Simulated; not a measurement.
# Li started in the widest void in zincblende AlAs, 65 atoms, charge +1, part 2 of 2

PAW.

## 5. HSE06 single point

Contents of in.yaml:

```yaml
crystal:
  lattice:
    - [11.348197, 0.000000, 0.000000]
    - [0.000000, 11.348197, 0.000000]
    - [0.000000, 0.000000, 11.348197]
  atoms:
    - { symbol: Al, position: [0.999292, 0.999517, 0.999275] }
    - { symbol: Al, position: [0.001064, 0.001292, 0.499701] }
    - { symbol: Al, position: [0.997962, 0.498902, 0.998358] }
    - { symbol: Al, position: [0.999351, 0.500011, 0.499991] }
    - { symbol: Al, position: [0.498681, 0.998186, 0.998357] }
    - { symbol: Al, position: [0.499787, 0.999576, 0.499993] }
    - { symbol: Al, position: [0.499639, 0.499865, 0.999870] }
    - { symbol: Al, position: [0.507080, 0.507301, 0.513697] }
    - { symbol: Al, position: [0.246052, 0.246279, 0.998747] }
    - { symbol: Al, position: [0.251680, 0.251907, 0.498150] }
    - { symbol: Al, position: [0.250533, 0.752549, 0.997375] }
    - { symbol: Al, position: [0.246394, 0.751019, 0.503518] }
    - { symbol: Al, position: [0.752322, 0.250758, 0.997371] }
    - { symbol: Al, position: [0.750794, 0.246620, 0.503519] }
    - { symbol: Al, position: [0.748911, 0.749136, 0.001112] }
    - { symbol: Al, position: [0.752767, 0.752997, 0.499258] }
    - { symbol: Al, position: [0.249615, 0.999347, 0.249875] }
    - { symbol: Al, position: [0.250005, 0.001185, 0.748567] }
    - { symbol: Al, position: [0.236942, 0.506401, 0.243383] }
    - { symbol: Al, position: [0.249804, 0.499996, 0.750565] }
    - { symbol: Al, position: [0.751433, 0.998311, 0.250745] }
    - { symbol: Al, position: [0.750256, 0.999767, 0.750435] }
    - { symbol: Al, position: [0.750295, 0.500015, 0.250201] }
    - { symbol: Al, position: [0.751635, 0.499188, 0.752210] }
    - { symbol: Al, position: [0.999124, 0.249846, 0.249876] }
    - { symbol: Al, position: [0.000954, 0.250233, 0.748567] }
    - { symbol: Al, position: [0.998081, 0.751657, 0.250754] }
    - { symbol: Al, position: [0.999542, 0.750481, 0.750437] }
    - { symbol: Al, position: [0.506166, 0.237166, 0.243387] }
    - { symbol: Al, position: [0.499769, 0.250032, 0.750566] }
    - { symbol: Al, position: [0.499787, 0.750521, 0.250204] }
    - { symbol: Al, position: [0.498953, 0.751862, 0.752213] }
    - { symbol: As, position: [0.123350, 0.123576, 0.125991] }
    - { symbol: As, position: [0.127013, 0.127244, 0.622895] }
    - { symbol: As, position: [0.119699, 0.630830, 0.119067] }
    - { symbol: As, position: [0.123575, 0.624008, 0.626442] }
    - { symbol: As, position: [0.630601, 0.119927, 0.119064] }
    - { symbol: As, position: [0.623781, 0.123802, 0.626442] }
    - { symbol: As, position: [0.623672, 0.623898, 0.126465] }
    - { symbol: As, position: [0.631639, 0.631872, 0.630968] }
    - { symbol: As, position: [0.372330, 0.372556, 0.122919] }
    - { symbol: As, position: [0.376202, 0.376428, 0.625342] }
    - { symbol: As, position: [0.374793, 0.874877, 0.125270] }
    - { symbol: As, position: [0.374984, 0.874910, 0.625030] }
    - { symbol: As, position: [0.874649, 0.375017, 0.125268] }
    - { symbol: As, position: [0.874681, 0.375216, 0.625028] }
    - { symbol: As, position: [0.874541, 0.874764, 0.124523] }
    - { symbol: As, position: [0.876739, 0.876965, 0.625271] }
    - { symbol: As, position: [0.375859, 0.124719, 0.373772] }
    - { symbol: As, position: [0.374748, 0.125076, 0.875054] }
    - { symbol: As, position: [0.372694, 0.626944, 0.377184] }
    - { symbol: As, position: [0.374851, 0.624802, 0.875325] }
    - { symbol: As, position: [0.874710, 0.125229, 0.375247] }
    - { symbol: As, position: [0.876552, 0.125292, 0.873367] }
    - { symbol: As, position: [0.874858, 0.624990, 0.375251] }
    - { symbol: As, position: [0.874662, 0.625865, 0.875726] }
    - { symbol: As, position: [0.124501, 0.376091, 0.373767] }
    - { symbol: As, position: [0.124849, 0.374973, 0.875052] }
    - { symbol: As, position: [0.125000, 0.874936, 0.375251] }
    - { symbol: As, position: [0.125069, 0.876778, 0.873369] }
    - { symbol: As, position: [0.626720, 0.372916, 0.377181] }
    - { symbol: As, position: [0.624577, 0.375080, 0.875323] }
    - { symbol: As, position: [0.624766, 0.875089, 0.375245] }
    - { symbol: As, position: [0.625641, 0.874885, 0.875724] }
    - { symbol: Li, position: [0.433764, 0.433984, 0.316765] }
  symmetry: { detect: false }
kpoints:
  mp_grid: { grid: [1, 1, 1], shift: [0.25, 0.25, 0.25] }
hamiltonian:
  xc: hse06
total_charge: 1
scf:
  occupations: { method: fermi_dirac, width: 0.01 }
output:
  forces: true
  eigenvalues: true
  populations: true
  charged_corrections: { epsilon: 10.1 }
  eigenstates: { kpoints: [[0.25, 0.25, 0.25]], e_range: [-6.0, 6.0], localisation: true }
```

Run with:

```sh
$ dft run in.yaml --threads 8 --pin off --max-ram 118750MiB --runs-dir r --events-out ev --progress --plain --backend cuda --devices 0, --max-vram 170GiB
```

The log of this run was not kept. Its report gave:

| item | value |
| --- | --- |
| plane waves | 28425 |
| k points | 1 |
| bands | 354 |
| electrons | 578 |
| SCF iterations | 20 |
| outer exchange loops | 2 |
| free energy (eV) | -172894.2857 |
| E at zero smearing (eV) | -172894.2857 |
| Fermi energy (eV) | 7.039 |
| largest force (eV/Å) | 0.055 on atom 40 |
| monopole term (eV) | 0.178 |

Wall time 23 s (1 × NVIDIA GB200 with 8 threads of Arm Neoverse-V2, shared host); peak host memory 4.4 GiB.

Top filled level 5.705 eV, lowest empty level 8.368 eV: 2.66 eV apart at the single k point (¼, ¼, ¼).

The states next to the gap (eigenstates.tsv), from the top filled level:

| level (eV) | spin | filling | atoms sharing it | main element | its share | largest atom |
| --- | --- | --- | --- | --- | --- | --- |
| -0.36 | both | 2.00 | 48.3 | As | 0.71 | – |
| -0.36 | both | 2.00 | 46.1 | As | 0.71 | – |
| -0.35 | both | 2.00 | 46.8 | As | 0.71 | – |
| 0.00 | both | 2.00 | 52.4 | As | 0.73 | – |
| 0.00 | both | 2.00 | 52.6 | As | 0.73 | – |
| 2.66 | both | 0.00 | 54.2 | Al | 0.58 | – |
| 2.74 | both | 0.00 | 60.0 | Al | 0.62 | – |
| 2.75 | both | 0.00 | 59.4 | Al | 0.63 | – |

## 6. What came out

This closing draws on all 2 parts.

| level | time | top filled to lowest empty (eV) |
| --- | --- | --- |
| PBEsol, relaxation | 5.2 s (GPU) | 1.93 |
| HSE06 | 23 s (GPU) | 2.73 |
| HSE06, at the band's top | 23 s (GPU) | 2.66 |

```
                   quantity                             value
                 relaxation  4 recorded steps, 0.75 eV gained
              largest shift                     0.18 Å (Al10)
barrier forwards, backwards                     0.39, 0.65 eV
                       jump                      Li by 2.45 Å
            band iterations                                 3
    top less start by HSE06                           0.38 eV
```

**Reading.** The relaxation lowers the energy by 0.75 eV; the largest shift is 0.18 Å (Al10). The PBEsol barrier is 0.39 eV forwards and 0.65 eV back, about 15 times kT at 300 K, without charge corrections. The cell's size and k points aren't converged for it. The program's check left the order of the top open. On the same two geometries HSE06 gives 0.38 eV. At the same k points, PBEsol gives a spacing 0.79 eV smaller than the 2.73 eV of HSE06. In a defect cell this spacing can involve defect levels, so it need not be the gap. No spin–orbit coupling is included; with elements this heavy it would shift the edges.
